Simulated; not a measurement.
What each level of theory costs: C6H5Cl, SMILES Clc1ccccc1, on Neoverse N1 cores, threads left to the program

Program: an electronic-structure code. No other job shared the machine, and each run was timed once from launch to exit. Hardware: an Arm Neoverse N1 node (56 of its 64 cores, memory capped at 64 GiB); a node with eight NVIDIA H100 80GB cards and 96 AMD EPYC 7R13 cores; a node with four NVIDIA GB300 Max-Q cards and 144 Grace (Neoverse V2) cores; a node with four NVIDIA GB200 cards and 144 Grace (Neoverse V2) cores. Times and memory are rounded to two significant figures, and ratios are formed from the unrounded values. A row is a single run, so small differences between rows aren't established. System services beside the runs took up to 4 cores (rounded up). Runs with a thread on every core shared the cores with them. Precision is the program's default, which can work at lower precision in parts of a run. Card memory is the largest of readings taken every 0.4 s, so short peaks can be missed, and it isn't given for runs under about 3 s. It shows what a run took, which needn't be the least that it can run in: the program holds more work at once where threads and free memory allow. The program fits or factors the two-electron integrals of a Gaussian basis by default. It has two schemes, and a run can build a set of factors by either or by both: the log gives each set's size, with a bound on the integrals' error for one scheme and none for the other.

The first rung is HF.

Commands are shown without the flags for output files and display.

```
atoms                                                                   : 12
electrons                                                               : 58
basis                                                                   : cc-pvtz
basis functions                                                         : 284
integral factors (in one run; the count can differ a little by machine) : 1973 (no error bound)
```

The input file:

```yaml
crystal:
  periodic: [false, false, false]
  atoms:
    - { symbol: Cl, position_ang: [3.0500, 0.2200, 0.0000] }
    - { symbol: C, position_ang: [1.3400, 0.1000, 0.0000] }
    - { symbol: C, position_ang: [0.5600, 1.2500, 0.0100] }
    - { symbol: C, position_ang: [-0.8400, 1.1500, 0.0100] }
    - { symbol: C, position_ang: [-1.4400, -0.1100, 0.0000] }
    - { symbol: C, position_ang: [-0.6600, -1.2600, -0.0100] }
    - { symbol: C, position_ang: [0.7300, -1.1600, -0.0100] }
    - { symbol: H, position_ang: [1.0300, 2.2300, 0.0200] }
    - { symbol: H, position_ang: [-1.4500, 2.0500, 0.0200] }
    - { symbol: H, position_ang: [-2.5300, -0.1800, 0.0000] }
    - { symbol: H, position_ang: [-1.1300, -2.2400, -0.0200] }
    - { symbol: H, position_ang: [1.3400, -2.0600, -0.0200] }
basis:
  gaussian: { orbitals: cc-pvtz }
hamiltonian: { xc: hf }
```

Command for every rung:

```bash
taskset -c 8-63 dft run input.yaml --backend cpu --max-ram 64GiB
```

Lines that stand in the other rungs' inputs in place of, or beside, those above:

```yaml
# PBE
hamiltonian: { xc: pbe }
# r2SCAN
hamiltonian: { xc: r2scan }
# PBE0
hamiltonian: { xc: pbe0 }
# wB97M-V
hamiltonian: { xc: { name: wB97M-V } }
# MP2
correlation: { method: mp2 }
# (no hamiltonian line)
# RPA on PBE0
hamiltonian: { xc: pbe0 }
correlation: { method: rpa }
```

| level | wall time | stage clocks | of them the mean-field stage | outside them | integral factors | SCF iterations | threads | host memory (GiB) | remarks |
| --- | --- | --- | --- | --- | --- | --- | --- | --- | --- |
| HF | 0.86 s | 0.78 s |  | 0.079 s | 1973 (no error bound) | 13 | 56 | 0.77 |  |
| PBE | 1.1 s | 0.96 s |  | 0.10 s | 1557 (no error bound) | 21 | 56 | 0.61 |  |
| PBE0 | 1.3 s | 1.2 s |  | 0.10 s | 1637 (no error bound) | 19 | 56 | 0.93 |  |
| MP2 | 1.9 s | 1.8 s | 1.7 s | 0.090 s | 1650 (error up to 1.0e-3 eV) | 21 | 56 | 0.90 | restricted state unstable |
| r2SCAN | 2.0 s | 1.8 s |  | 0.11 s | 1557 (no error bound) | 22 | 56 | 0.75 |  |
| RPA on PBE0 | 2.6 s | 2.5 s | 1.9 s | 0.12 s | 1650 (error up to 1.0e-3 eV) | 21 | 56 | 1.1 |  |

The stage clocks are the program's own, summed: the mean-field stage and the correlated steps. The mean-field stage is one clock over all work up to the reference state: integrals, SCF, tests for a lower state where a run makes them, the wait for a card to open. The correlated steps include the solver's set-up. Outside lie the rest of start-up and exit.

SCF iterations count the mean-field evaluations that the program logged over all starts and steps, those after a first convergence included. Functionals ending in -V hold the non-local VV10 term, a sum over pairs of grid points whose cost follows the grid and not the basis. Correlated methods freeze the cores.

«restricted state unstable»: the stability test found that unrestricted orbitals would lower the mean field; the run kept the restricted one. A row without this remark may not have been tested.

The logs of these runs don't tell the arithmetic, which the program chooses by machine, so the machines needn't compute or store alike.

The correlated rungs have a mean-field stage of their own, with their own integral factors and tests, which can cost more than the first rung's, so the added time isn't the cost of correlation alone.

The first rung takes only 0.86 s, 0.78 s of it on the stage clocks, in a single run. That is too short to divide by, since fixed costs and noise weigh heavily on it, so no ratios to it are given. The cost of one level against another in a larger system can differ much from what these times suggest.

The same inputs on other machines (1 × H100: dft run input.yaml --backend cuda --devices 1; 1 × GB300: dft run input.yaml --backend cuda --devices 1; 1 × GB200: dft run input.yaml --backend cuda --devices 1). Wall time, with the stage clocks in brackets, then large parts of it, card memory and remarks (warnings on the input's settings that the first machine's log also gives are left out). A blank cell is a run that wasn't made, didn't finish or can't be compared:

| level | 1 × H100 | 1 × GB300 | 1 × GB200 |
| --- | --- | --- | --- |
| HF | 1.7 s (0.65 s) | 2.2 s (1.5 s) | 1.7 s (1.1 s) |
| MP2 | 2.0 s (0.90 s; mean-field stage 0.88 s; restricted state unstable) | 3.2 s (2.5 s; mean-field stage 2.5 s; 2.8 GiB; restricted state unstable) |  |
| PBE | 1.8 s (0.84 s) | 2.5 s (1.9 s) | 2.5 s (1.9 s) |
| PBE0 | 2.0 s (0.83 s) | 3.0 s (2.4 s; 2.9 GiB) | 2.2 s (1.5 s) |
| RPA on PBE0 | 2.6 s (1.4 s; mean-field stage 1.2 s) | 3.7 s (2.9 s; mean-field stage 2.8 s; 3.5 GiB) |  |
| r2SCAN | 2.1 s (0.97 s) | 3.8 s (3.1 s; 2.9 GiB) | 3.2 s (2.0 s; 2.9 GiB) |
| wB97M-V | 2.4 s (1.4 s) | 5.5 s (4.8 s; 3.1 GiB) |  |

On some of these machines the first rung is short, so ratios to it would be rough, and on cards its stage clocks hold the wait for the card to open.

How long does wB97M-V take on Neoverse N1 cores, threads left to the program?

3.0 s, against 0.86 s for the first rung, in 19 SCF iterations against 13; peak host memory 1.3 GiB. Its integral factors: 1560 (no error bound) and 378 (error up to 2.6e-5 eV); in the first rung: 1973 (no error bound).
